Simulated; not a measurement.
# HfZrS3: one candidate of a structure search

Aim: relax a trial structure of HfZrS3 and see where it ends.

Program: an electronic-structure code. Level of theory: DFT PBE, scalar-relativistic, plane waves, PAW. These are calculated values, not measurements.

### 1 The starting structure

The structure is orthorhombic, space group Immm (No. 71). Conventional cell: a = 5.313 Å, b = 6.732 Å, c = 6.981 Å, α = 90.00°, β = 90.00°, γ = 90.00°. Around Zr (site symmetry mmm) lie 4 S at 2.30 to 2.66 Å. Around Hf (site symmetry mmm) lie 4 S at 2.86 Å. Around S (site symmetry m2m) lie 1 S at 2.13 Å and 1 Zr at 2.30 Å and 2 Hf at 2.86 Å. S (site symmetry mmm) is surrounded by 2 Zr at 2.66 Å.

Structure file:

```
CELL_PARAMETERS angstrom
-2.65656 3.36592 3.49061
2.65656 -3.36592 3.49061
2.65656 3.36592 -3.49061
ATOMIC_POSITIONS crystal
Zr 0.50000 0.00000 0.50000
Hf 0.00000 0.50000 0.50000
S 0.84179 0.00000 0.84179
S 0.15821 0.00000 0.15821
S 0.50000 0.50000 0.00000
```

Recipe of the guess: random cell by space group and Wyckoff sites (Immm, No. 71). Its size is a rough estimate.

### 2 Probe: one point on a coarse mesh

input.yaml

```yaml
crystal:
  lattice:
    - [-2.65655561, 3.36592218, 3.49061396]
    - [2.65655561, -3.36592218, 3.49061396]
    - [2.65655561, 3.36592218, -3.49061396]
  atoms:
    - { symbol: Zr, position: [0.5, 0.0, 0.5] }
    - { symbol: Hf, position: [0.0, 0.5, 0.5] }
    - { symbol: S, position: [0.84179304, 0.0, 0.84179304] }
    - { symbol: S, position: [0.15820696, 0.0, 0.15820696] }
    - { symbol: S, position: [0.5, 0.5, 0.0] }
basis:
  ecutwfc: 420
kpoints:
  mp_grid: { grid: [4, 4, 4] }
hamiltonian:
  xc: pbe
scf:
  occupations: { method: gaussian, width: 0.1 }
  lower_state_search: "off"
output:
  forces: true
  stress: true
  eigenvalues: true
```

Run with:

```bash
$ dft run input.yaml --threads 1 --pin off --max-ram 2560MiB --backend cpu --events-out ev --progress --plain --runs-dir out
```

Output, shortened:

```text
Warning: RAYON_NUM_THREADS=1 ignored (pool sized by the plan → 1); use --threads N
[...]
Pseudopotentials: kind: paw
Pseudopotential: Zr, paw, valence charge 12, recommended cutoff 420 eV (normal), Zr.paw
Pseudopotential: Hf, paw, valence charge 26, recommended cutoff 420 eV (normal), Hf.paw
Pseudopotential: S, paw, valence charge 6, recommended cutoff 420 eV (normal), S.paw
Functional definition: PBE
[...]
Crystal: 5 atoms, lattice volume = 124.849 Å³
Basis set: ecut = 420 eV, 2441 PW (Γ), exchange–correlation on 80×80×80 points (8 copies of the dense FFT grid, shifted against one another)
Bands: 34, of which v1, the nominal top of the filled ones, is band 28 counted from 1 (27 counted from 0)
Symmetry: 8 space group operations
[...]
SCF converged after 8 iterations
Free energy (F): -22611.564008 eV
[...]
E sigma→0 (E₀):  -22611.550748 eV
Entropy (-TS):   -0.026522 eV (-5.304 meV/atom)
Fermi energy:    9.114842 eV
[...]
--- Forces (eV/Å), atoms counted from 1 ---
  atom   1  Zr     0.00000000     0.00000000     0.00000000
  atom   2  Hf     0.00000000     0.00000000    -0.00000000
  atom   3  S      0.00000000    -0.54981937     0.00000000
  atom   4  S      0.00000000     0.54981937     0.00000000
  atom   5  S      0.00000000     0.00000000     0.00000000
[...]
--- Stress (GPa, compression-positive) ---
      -17.906457       0.000000       0.000000
        0.000000      16.599607       0.000000
        0.000000       0.000000      -2.777219
  P = ⅓ Tr σ = -1.3614 GPa (-13.614 kbar)
--- Band table (eV; the first three rows and the last of 18) ---
[...]
```

Wall time 3.5 s (1 thread of Intel Xeon at 2.60GHz (Ice Lake), shared host); peak memory 0.49 GiB.

The probe gives pressure -1.4 GPa, largest force 0.55 eV/Å, gap on this mesh none (metal). A guess like this is first relaxed loosely on the coarse mesh.

### 3 Coarse relaxation

input.yaml: that of step 2 with these lines changed.

```diff
@@ -24 +24,6 @@
   eigenvalues: true
+relax:
+  adjacent_minimum: "off"
+  f_tol: 0.04
+  max_steps: 70
+  cell: { stress_tol: 0.4 }
```

Run with:

```bash
$ dft run input.yaml --threads 1 --pin off --max-ram 2560MiB --backend cpu --events-out ev --progress --plain --runs-dir out
```

Output:

```text
Warning: RAYON_NUM_THREADS=1 ignored (pool sized by the plan → 1); use --threads N
Engine: dft, x86_64-unknown-linux-gnu
Pseudopotentials: kind: paw
Pseudopotential: Zr, paw, valence charge 12, recommended cutoff 420 eV (normal), Zr.paw
Pseudopotential: Hf, paw, valence charge 26, recommended cutoff 420 eV (normal), Hf.paw
Pseudopotential: S, paw, valence charge 6, recommended cutoff 420 eV (normal), S.paw
Functional definition: PBE
  parameter kappa = 0.804
  parameter beta = 0.06672455060314922
  exchange = pbe_x(kappa = kappa, mu = beta*pi^2/3)
  correlation = pbe_c(beta = beta)
Crystal: 5 atoms, lattice volume = 124.849 Å³
Basis set: ecut = 420 eV, 2441 PW (Γ), exchange–correlation on 80×80×80 points (8 copies of the dense FFT grid, shifted against one another)
Bands: 34, of which v1, the nominal top of the filled ones, is band 28 counted from 1 (27 counted from 0)
Symmetry: 8 space group operations
Space group: Immm (ITA 71), of the structure as read, at distance tolerance 5.0e-5 Å
k-points: 18 of 64
Non-local potential: Zr, projectors of the file, l = 0: 3, l = 1: 2, l = 2: 2, l = 3: 2
Non-local potential: Hf, projectors of the file, l = 0: 3, l = 1: 2, l = 2: 2, l = 3: 3
Non-local potential: S, projectors of the file, l = 0: 2, l = 1: 2, l = 2: 2
PAW form: soft (Blöchl's): semilocal exchange-correlation on the pseudo side does not see the compensation charge
PAW one-centre angular grid: Zr, 590 points (default); XC on 64 Gauss nodes
PAW one-centre angular grid: Hf, 590 points (default); XC on 64 Gauss nodes
PAW one-centre angular grid: S, 110 points (default); XC on 64 Gauss nodes
Initial density: superposition of atomic densities (neutral atoms: chi_scale 0, normalization atom), corrected by the library's trained network
Initial wavefunctions: pseudopotential atomic-orbital guess
Functional: x = pbe(κ = 0.804, μ = 0.2195149727645171), c = pbe(β = 0.06672455060314922)
SCF iter   1: F=—  HF=-22611.585419 eV  |F-HF|=—  |Δ(HF+E_count)|=         —  Δρ=9.30e-3  dr2=1.65e-1  ethr=1.77e-3  ⟨swp⟩=5.4  Hψ=2244  notcnv=0
preconditioner: auto → Kerker (q_TF=auto, 2.387 Å⁻¹)  [metal: Δε(μ)=0.003 eV  Ē_g=9.720 eV  σ=0.100 eV  W_gap=0.02  n_scr=34 (ndim 8)  ℏωp=21.0 eV  f_vac=0.000  D(μ)=5.48/eV (n_scr^D=46)]
SCF iter   2: F=—  HF=-22611.567297 eV  |F-HF|=—  |Δ(HF+E_count)|=   1.81e-2  Δρ=4.42e-3  dr2=3.24e-2  ethr=2.94e-4  ⟨swp⟩=1.0  Hψ=756  notcnv=0
SCF iter   3: F=—  HF=-22611.564084 eV  |F-HF|=—  |Δ(HF+E_count)|=   3.21e-3  Δρ=1.03e-3  dr2=1.91e-3  ethr=5.78e-5  ⟨swp⟩=2.1  Hψ=714  notcnv=0
SCF iter   4: F=—  HF=-22611.564266 eV  |F-HF|=—  |Δ(HF+E_count)|=   1.82e-4  Δρ=4.87e-4  dr2=3.49e-4  ethr=3.41e-6  ⟨swp⟩=2.0  Hψ=1105  notcnv=0
SCF iter   5: F=—  HF=-22611.564005 eV  |F-HF|=—  |Δ(HF+E_count)|=   2.61e-4  Δρ=1.91e-4  dr2=6.09e-5  ethr=6.24e-7  ⟨swp⟩=2.0  Hψ=1104  notcnv=0
SCF iter   6: F=—  HF=-22611.564007 eV  |F-HF|=—  |Δ(HF+E_count)|=   2.48e-6  Δρ=5.34e-5  dr2=4.95e-6  ethr=1.09e-7  ⟨swp⟩=2.0  Hψ=942  notcnv=0  defer=2
SCF iter   7: F=—  HF=-22611.564008 eV  |F-HF|=—  |Δ(HF+E_count)|=   1.27e-6  Δρ=1.22e-5  dr2=2.92e-7  ethr=8.84e-9  ⟨swp⟩=2.0  Hψ=759  notcnv=0  defer=2
SCF iter   8: F=-22611.564008 eV  HF=-22611.564008 eV  |F-HF|=2.24e-8  |Δ(HF+E_count)|=   1.38e-7  Δρ=4.14e-6  dr2=2.79e-8  ethr=1.79e-10  ⟨swp⟩=7.1  Hψ=2377  notcnv=0
SCF 1 converged in 8 iterations: F = -22611.564008 eV  dr2 = 2.79e-8
relax step   1: F+E_penalty+E_count = -22611.56400846 eV  Δ(F+E_penalty+E_count) = +0.000e0 eV  max|allowed force component| = 5.498e-1 eV/Å  Δτ_max = 0.0000 Å  P = -1.361 GPa  Ω = 124.849 Å³  (8 SCF iters, dr2 threshold 1.00e-7 eV, accepted)
Crystal: 5 atoms, lattice volume = 121.027 Å³
Basis set: ecut = 420 eV, 2373 PW (Γ), exchange–correlation on 80×80×80 points (8 copies of the dense FFT grid, shifted against one another)
Initial density: handed on by an earlier stage of this run
Initial wavefunctions: those handed on with the density
iter 1 solved again at ethr=3.06e-4 eV; its pass at ethr=3.10e-3 eV (dr2=1.71e-1 eV) is discarded
SCF iter   1: F=—  HF=-22612.634879 eV  |F-HF|=—  |Δ(HF+E_count)|=         —  Δρ=9.26e-3  dr2=1.77e-1  ethr=3.06e-4  ⟨swp⟩=1.0  Hψ=3419  notcnv=0
preconditioner: auto → Kerker (q_TF=auto, 2.399 Å⁻¹)  [metal: Δε(μ)=0.034 eV  Ē_g=9.742 eV  σ=0.100 eV  W_gap=0.19  n_scr=32 (ndim 8)  ℏωp=21.3 eV  f_vac=0.000  D(μ)=3.82/eV (n_scr^D=32)]
SCF iter   2: F=—  HF=-22612.599623 eV  |F-HF|=—  |Δ(HF+E_count)|=   3.53e-2  Δρ=5.00e-3  dr2=5.08e-2  ethr=3.06e-4  ⟨swp⟩=1.7  Hψ=679  notcnv=0
SCF iter   3: F=—  HF=-22612.587504 eV  |F-HF|=—  |Δ(HF+E_count)|=   1.21e-2  Δρ=1.52e-3  dr2=4.89e-3  ethr=9.07e-5  ⟨swp⟩=2.0  Hψ=954  notcnv=0
SCF iter   4: F=—  HF=-22612.583703 eV  |F-HF|=—  |Δ(HF+E_count)|=   3.80e-3  Δρ=9.75e-4  dr2=1.74e-3  ethr=8.74e-6  ⟨swp⟩=2.7  Hψ=1141  notcnv=0
SCF iter   5: F=—  HF=-22612.583555 eV  |F-HF|=—  |Δ(HF+E_count)|=   1.48e-4  Δρ=3.94e-4  dr2=3.60e-4  ethr=3.10e-6  ⟨swp⟩=2.3  Hψ=896  notcnv=0
SCF iter   6: F=—  HF=-22612.583540 eV  |F-HF|=—  |Δ(HF+E_count)|=   1.46e-5  Δρ=1.77e-4  dr2=5.45e-5  ethr=6.42e-7  ⟨swp⟩=2.2  Hψ=1012  notcnv=0
SCF iter   7: F=—  HF=-22612.583560 eV  |F-HF|=—  |Δ(HF+E_count)|=   2.01e-5  Δρ=5.37e-5  dr2=5.58e-6  ethr=9.73e-8  ⟨swp⟩=2.0  Hψ=881  notcnv=0
SCF iter   8: F=—  HF=-22612.583563 eV  |F-HF|=—  |Δ(HF+E_count)|=   3.09e-6  Δρ=1.47e-5  dr2=4.18e-7  ethr=8.93e-10  ⟨swp⟩=6.6  Hψ=3652  notcnv=0
SCF iter   9: F=-22612.583563 eV  HF=-22612.583563 eV  |F-HF|=1.22e-8  |Δ(HF+E_count)|=   8.67e-8  Δρ=5.29e-6  dr2=4.59e-8  ethr=7.47e-10  ⟨swp⟩=5.1  Hψ=2378  notcnv=0
SCF 2 converged in 9 iterations: F = -22612.583563 eV  dr2 = 4.59e-8
relax step   2: F+E_penalty+E_count = -22612.58356321 eV  Δ(F+E_penalty+E_count) = -1.020e0 eV  max|allowed force component| = 1.353e0 eV/Å  Δτ_max = 0.0053 Å  P = +0.280 GPa  Ω = 121.027 Å³  energy of the carried Pulay correction = +4.310e-4 eV  (9 SCF iters, dr2 threshold 5.00e-7 eV, accepted)
Crystal: 5 atoms, lattice volume = 120.022 Å³
Basis set: ecut = 420 eV, 2339 PW (Γ), exchange–correlation on 80×80×80 points (8 copies of the dense FFT grid, shifted against one another)
iter 1 solved again at ethr=6.93e-4 eV; its pass at ethr=3.10e-3 eV (dr2=3.88e-1 eV) is discarded
SCF iter   1: F=—  HF=-22613.733356 eV  |F-HF|=—  |Δ(HF+E_count)|=         —  Δρ=1.30e-2  dr2=3.95e-1  ethr=6.93e-4  ⟨swp⟩=1.6  Hψ=3958  notcnv=0
preconditioner: auto → Kerker (q_TF=auto, 2.403 Å⁻¹)  [metal: Δε(μ)=0.070 eV  Ē_g=9.683 eV  σ=0.100 eV  W_gap=0.34  n_scr=24 (ndim 8)  ℏωp=21.4 eV  f_vac=0.000  D(μ)=2.25/eV (n_scr^D=16)]
SCF iter   2: F=—  HF=-22613.656288 eV  |F-HF|=—  |Δ(HF+E_count)|=   7.71e-2  Δρ=7.29e-3  dr2=1.20e-1  ethr=6.93e-4  ⟨swp⟩=2.3  Hψ=754  notcnv=0
SCF iter   3: F=—  HF=-22613.626568 eV  |F-HF|=—  |Δ(HF+E_count)|=   2.97e-2  Δρ=1.95e-3  dr2=8.22e-3  ethr=2.15e-4  ⟨swp⟩=2.2  Hψ=1127  notcnv=0  defer=3
SCF iter   4: F=—  HF=-22613.623263 eV  |F-HF|=—  |Δ(HF+E_count)|=   3.31e-3  Δρ=1.41e-3  dr2=3.32e-3  ethr=1.47e-5  ⟨swp⟩=3.0  Hψ=1381  notcnv=0  defer=4
SCF iter   5: F=—  HF=-22613.622248 eV  |F-HF|=—  |Δ(HF+E_count)|=   1.01e-3  Δρ=4.94e-4  dr2=4.06e-4  ethr=5.93e-6  ⟨swp⟩=2.1  Hψ=1090  notcnv=0  defer=4
SCF iter   6: F=—  HF=-22613.622262 eV  |F-HF|=—  |Δ(HF+E_count)|=   1.34e-5  Δρ=2.00e-4  dr2=6.65e-5  ethr=7.24e-7  ⟨swp⟩=2.0  Hψ=1083  notcnv=0  defer=4
SCF iter   7: F=—  HF=-22613.622295 eV  |F-HF|=—  |Δ(HF+E_count)|=   3.29e-5  Δρ=6.09e-5  dr2=9.10e-6  ethr=1.19e-7  ⟨swp⟩=2.1  Hψ=984  notcnv=0  defer=4
SCF iter   8: F=—  HF=-22613.622298 eV  |F-HF|=—  |Δ(HF+E_count)|=   3.32e-6  Δρ=2.11e-5  dr2=9.69e-7  ethr=1.63e-8  ⟨swp⟩=2.0  Hψ=1052  notcnv=0  defer=4
SCF iter   9: F=-22613.622298 eV  HF=-22613.622298 eV  |F-HF|=1.44e-8  |Δ(HF+E_count)|=   2.85e-7  Δρ=5.62e-6  dr2=4.69e-8  ethr=8.93e-10  ⟨swp⟩=10.9  Hψ=3503  notcnv=0
SCF 3 converged in 9 iterations: F = -22613.622298 eV  dr2 = 4.69e-8
relax step   3: F+E_penalty+E_count = -22613.62229842 eV  Δ(F+E_penalty+E_count) = -1.039e0 eV  max|allowed force component| = 3.780e-1 eV/Å  Δτ_max = 0.1051 Å  P = +3.184 GPa  Ω = 120.022 Å³  energy of the carried Pulay correction = +5.465e-4 eV  (9 SCF iters, dr2 threshold 5.00e-7 eV, accepted)
[... 13 lines left out ...]
relax step   4: F+E_penalty+E_count = -22614.12763556 eV  Δ(F+E_penalty+E_count) = -5.053e-1 eV  max|allowed force component| = 4.051e-1 eV/Å  Δτ_max = 0.0013 Å  P = +1.389 GPa  Ω = 122.317 Å³  energy of the carried Pulay correction = +2.840e-4 eV  (8 SCF iters, dr2 threshold 5.00e-7 eV, accepted)
[... 13 lines left out ...]
relax step   5: F+E_penalty+E_count = -22614.39130703 eV  Δ(F+E_penalty+E_count) = -2.637e-1 eV  max|allowed force component| = 1.559e-1 eV/Å  Δτ_max = 0.0553 Å  P = +1.178 GPa  Ω = 123.261 Å³  energy of the carried Pulay correction = +1.775e-4 eV  (8 SCF iters, dr2 threshold 5.00e-7 eV, accepted)
[... 12 lines left out ...]
relax step   6: F+E_penalty+E_count = -22614.41322008 eV  Δ(F+E_penalty+E_count) = -2.191e-2 eV  max|allowed force component| = 1.062e-1 eV/Å  Δτ_max = 0.0084 Å  P = -0.607 GPa  Ω = 124.674 Å³  energy of the carried Pulay correction = +1.940e-5 eV  (7 SCF iters, dr2 threshold 5.00e-7 eV, accepted)
[... 10 lines left out ...]
relax step   7: F+E_penalty+E_count = -22614.41723732 eV  Δ(F+E_penalty+E_count) = -4.017e-3 eV  max|allowed force component| = 1.335e-2 eV/Å  Δτ_max = 0.0080 Å  P = +0.014 GPa  Ω = 124.267 Å³  energy of the carried Pulay correction = +6.474e-5 eV  (6 SCF iters, dr2 threshold 5.00e-7 eV, accepted)
[... 11 lines left out ...]
relax step   8: F+E_penalty+E_count = -22614.42825944 eV  Δ(F+E_penalty+E_count) = -1.102e-2 eV  max|allowed force component| = 1.842e-2 eV/Å  Δτ_max = 0.0000 Å  P = +0.138 GPa  Ω = 124.267 Å³  stress off target by 4.57e-1 GPa  SCF on the basis re-selected at this cell (its energy is not comparable with the rows above)  (7 SCF iters)
[... 12 lines left out ...]
relax step   9: F+E_penalty+E_count = -22614.42891099 eV  Δ(F+E_penalty+E_count) = -6.515e-4 eV  max|allowed force component| = 8.979e-4 eV/Å  Δτ_max = 0.0021 Å  P = +0.035 GPa  Ω = 124.620 Å³  energy of the carried Pulay correction = -3.407e-5 eV  (6 SCF iters, dr2 threshold 5.00e-7 eV, accepted)
iter 1 solved again at ethr=2.71e-7 eV; its pass at ethr=3.10e-3 eV (dr2=1.52e-4 eV) is discarded
SCF iter   1: F=—  HF=-22614.428968 eV  |F-HF|=—  |Δ(HF+E_count)|=         —  Δρ=7.44e-6  dr2=6.22e-8  ethr=2.71e-7  ⟨swp⟩=3.0  Hψ=3622  notcnv=0
eigensolver tolerance schedule: the retry pair's looser diagonalisation over-reported the residual by 2440.44 of it (diagonalisation noise at 0.27 of the residual, at the tolerance the schedule requests for it); recorded, not acted on — ethr = c·dr2/N_el stays at c = 1.0e-1
preconditioner: auto → Kerker (q_TF=auto, 2.388 Å⁻¹)  [metal: Δε(μ)=0.013 eV  Ē_g=9.502 eV  σ=0.100 eV  W_gap=0.08  n_scr=24 (ndim 8)  ℏωp=21.0 eV  f_vac=0.000  D(μ)=2.96/eV (n_scr^D=16)]
SCF iter   2: F=—  HF=-22614.428955 eV  |F-HF|=—  |Δ(HF+E_count)|=   1.32e-5  Δρ=4.49e-6  dr2=2.97e-8  ethr=1.11e-10  ⟨swp⟩=2.9  Hψ=1266  notcnv=0
SCF iter   3: F=—  HF=-22614.428955 eV  |F-HF|=—  |Δ(HF+E_count)|=   6.22e-8  Δρ=2.11e-6  dr2=9.75e-9  ethr=5.30e-11  ⟨swp⟩=2.0  Hψ=1109  notcnv=0
SCF iter   4: F=-22614.428955 eV  HF=-22614.428955 eV  |F-HF|=6.95e-10  |Δ(HF+E_count)|=   2.07e-9  Δρ=9.75e-7  dr2=2.42e-9  ethr=5.71e-12  ⟨swp⟩=2.6  Hψ=2324  notcnv=0
SCF 10 converged in 4 iterations: F = -22614.428955 eV  dr2 = 2.42e-9
relax step  10: F+E_penalty+E_count = -22614.42895485 eV  Δ(F+E_penalty+E_count) = -4.386e-5 eV  max|allowed force component| = 8.884e-4 eV/Å  Δτ_max = 0.0000 Å  P = +0.035 GPa  Ω = 124.620 Å³  stress off target by 4.31e-2 GPa  SCF on the basis re-selected at this cell (its energy is not comparable with the rows above)  (4 SCF iters)
basis re-selected at this cell: Δ(F+E_penalty+E_count) = -4.386e-5 eV, ΔP = +0.000 GPa vs the last step (what re-selecting the basis moved, of the pressure what is left beyond the Pulay correction that the steps carried, after the strain that the cell walked since its last selection, with what the two solves' SCF thresholds leave and, on support functions, any second-order correction that the steps lacked; it is no measure of the basis error at this ecutwfc). This SCF's stress stands 4.31e-2 GPa from its target on what of the cell is left free (relax.cell.stress_tol is 4.00e-1 GPa) and its largest allowed force component is 8.88e-4 eV/Å (relax.f_tol is 4.00e-2 eV/Å): within both
SCF converged after 4 iterations
Free energy (F): -22614.428955 eV
Harris-Foulkes:  -22614.428955 eV  (|F-HF|=6.95e-10)
Internal energy: -22614.414177 eV  (E = F + TS)
E sigma→0 (E₀):  -22614.421566 eV
Entropy (-TS):   -0.014778 eV (-2.956 meV/atom)
Fermi energy:    8.545211 eV
--- Per-component energies (eV) ---
  E_band       = -424.756047
  E_kinetic    = 1070.727237
  E_local      = -8616.635867  (includes V_loc(G=0)·N_el)
  E_nonlocal   = -1080.823838
  E_hartree    = 3791.919574
  E_xc         = -750.128180
  E_vxc        = -715.334413  (∫ρ·V_xc dr)
  E_paw        = -11679.761791  (= ΣΔE_a)
  E_vpaw       = 1333.471100  (= ΣTr[D̂ρ^β])
  E_aug_tail   = 0.000028  (compensation charges beyond the density's cutoff)
  E_ewald      = -5349.711340
  E_smearing   = -0.014778  (= −TS)
  E_closure    = 0.000000  (closes the sum)
  Σ components = -22614.428955   (vs F -22614.428955, Δ=0.00e0)
--- Forces (eV/Å), atoms counted from 1 ---
  atom   1  Zr     0.00000000     0.00000000     0.00000000
  atom   2  Hf     0.00000000     0.00000000     0.00000000
  atom   3  S      0.00000000     0.00088841     0.00000000
  atom   4  S      0.00000000    -0.00088841     0.00000000
  atom   5  S      0.00000000     0.00000000    -0.00000000
  max |Σ_I F_I| component: 3.16e-30 eV/Å
--- Stress (GPa, compression-positive) ---
        0.029939       0.000000       0.000000
        0.000000       0.043078       0.000000
        0.000000       0.000000       0.033435
  P = ⅓ Tr σ = 0.0355 GPa (0.355 kbar)
--- Band table (eV; the first three rows and the last of 18) ---
  k-point 0: bands = ["-55.1966", "-40.4917", "-23.9472", "-23.6368", "-23.6177", "-18.7401", "-18.5875", "-18.5333", "-5.2505", "-5.2457", "-5.1819", "-5.1794", "-5.1614", "-5.0931", "-5.0924", "-4.7648", "-3.7773", "-3.0272", "3.4967", "4.5710", "5.2073", "5.6649", "5.9541", "6.0383", "6.6255", "7.0102", "7.5620", "8.0861", "8.2000", "9.1595", "9.3378", "10.6068", "10.7436", "11.1103"]
  k-point 1: bands = ["-55.1966", "-40.4911", "-23.9465", "-23.6366", "-23.6235", "-18.7744", "-18.5869", "-18.5325", "-5.2504", "-5.2452", "-5.1838", "-5.1797", "-5.1531", "-5.1007", "-5.0919", "-4.3633", "-3.4534", "-3.2231", "4.0130", "4.2509", "4.7651", "4.8485", "5.1510", "5.8782", "6.3736", "6.9736", "6.9993", "7.2231", "9.4495", "9.6941", "9.7566", "10.6642", "10.8159", "11.5141"]
  k-point 2: bands = ["-55.1966", "-40.4905", "-23.9458", "-23.6364", "-23.6293", "-18.8082", "-18.5863", "-18.5317", "-5.2504", "-5.2448", "-5.1849", "-5.1800", "-5.1427", "-5.1048", "-5.0914", "-3.8748", "-3.5351", "-2.9478", "3.1905", "3.5906", "4.3626", "4.9984", "5.5475", "5.8803", "6.0155", "6.6993", "6.7082", "7.1775", "8.7637", "9.6722", "10.4915", "11.0722", "11.2215", "11.5637"]
  k-point 17: bands = ["-55.1966", "-40.4917", "-23.9476", "-23.6370", "-23.6178", "-18.7403", "-18.5888", "-18.5338", "-5.2505", "-5.2461", "-5.1819", "-5.1796", "-5.1613", "-5.0931", "-5.0924", "-4.2509", "-4.1223", "-3.2741", "3.4330", "4.4596", "4.9466", "5.3314", "6.1729", "6.9055", "7.2106", "7.3666", "7.7844", "8.1096", "8.4966", "8.7660", "9.0015", "9.1336", "10.6361", "11.4796"]
--- Relaxed structure (8 steps of the walk, 8 accepted, 2 SCFs on fresh bases) ---
  F+E_penalty+E_count = -22614.42895485 eV   max|allowed force component| = 8.884e-4 eV/Å   (the final SCF, on the basis selected at the relaxed cell)
  cell:  # Å, volume = 124.6195 Å³
    - [-2.2990080855983424, 4.036286586391827, 3.3574045632189784]
    - [2.2990080855983424, -4.036286586391827, 3.3574045632189784]
    - [2.2990080855983424, 4.036286586391827, -3.3574045632189784]
  atoms:
    - { symbol: Zr, position: [0.5, -3.604697977153832e-35, 0.5] }
    - { symbol: Hf, position: [4.380716117983114e-19, 0.5, 0.5] }
    - { symbol: S, position: [0.8169895792996744, 5.878593227677928e-35, 0.8169895792996744] }
    - { symbol: S, position: [0.1830104207003255, 5.921193193495695e-35, 0.1830104207003255] }
    - { symbol: S, position: [0.5, 0.5, 4.380716117983113e-19] }
```

Wall time 41 s (1 thread of Intel Xeon at 2.60GHz (Ice Lake), shared host); peak memory 0.51 GiB.

The steps of the relaxation:

```
step  E - E(step 1) (eV/cell)  largest force component (eV/Å)  pressure (GPa)  volume (Å³)
   1                   0.0000                          0.5498           -1.36       124.85
   2                  -1.0196                          1.3535            0.28       121.03
   3                  -2.0583                          0.3780            3.18       120.02
   4                  -2.5636                          0.4051            1.39       122.32
   5                  -2.8273                          0.1559            1.18       123.26
   6                  -2.8492                          0.1062           -0.61       124.67
   7                  -2.8532                          0.0134            0.01       124.27
   8                  -2.8643                          0.0184            0.14       124.27
   9                  -2.8649                          0.0009            0.04       124.62
  10                  -2.8649                          0.0009            0.04       124.62
```

Step 1 is the start. Steps 8, 10 each repeat the geometry before them on a plane-wave basis chosen anew, so the energy can jump there without any move.

Lengths and angles in the start's conventional setting:

|  | before | after | change |
| --- | --- | --- | --- |
| a (Å) | 5.313 | 4.598 | -13.5 % |
| b (Å) | 6.732 | 8.073 | +19.9 % |
| c (Å) | 6.981 | 6.715 | -3.8 % |
| volume (Å³/atom) | 24.97 | 24.92 | -0.2 % |
| shortest distance (Å) | 2.130 | 2.299 | +7.9 % |
| space group (0.01 Å) | Immm | Immm | same |

Forces and stress were held to the start's 8 operations: a distortion of lower symmetry was not tested.

[end of part 1 of 3]
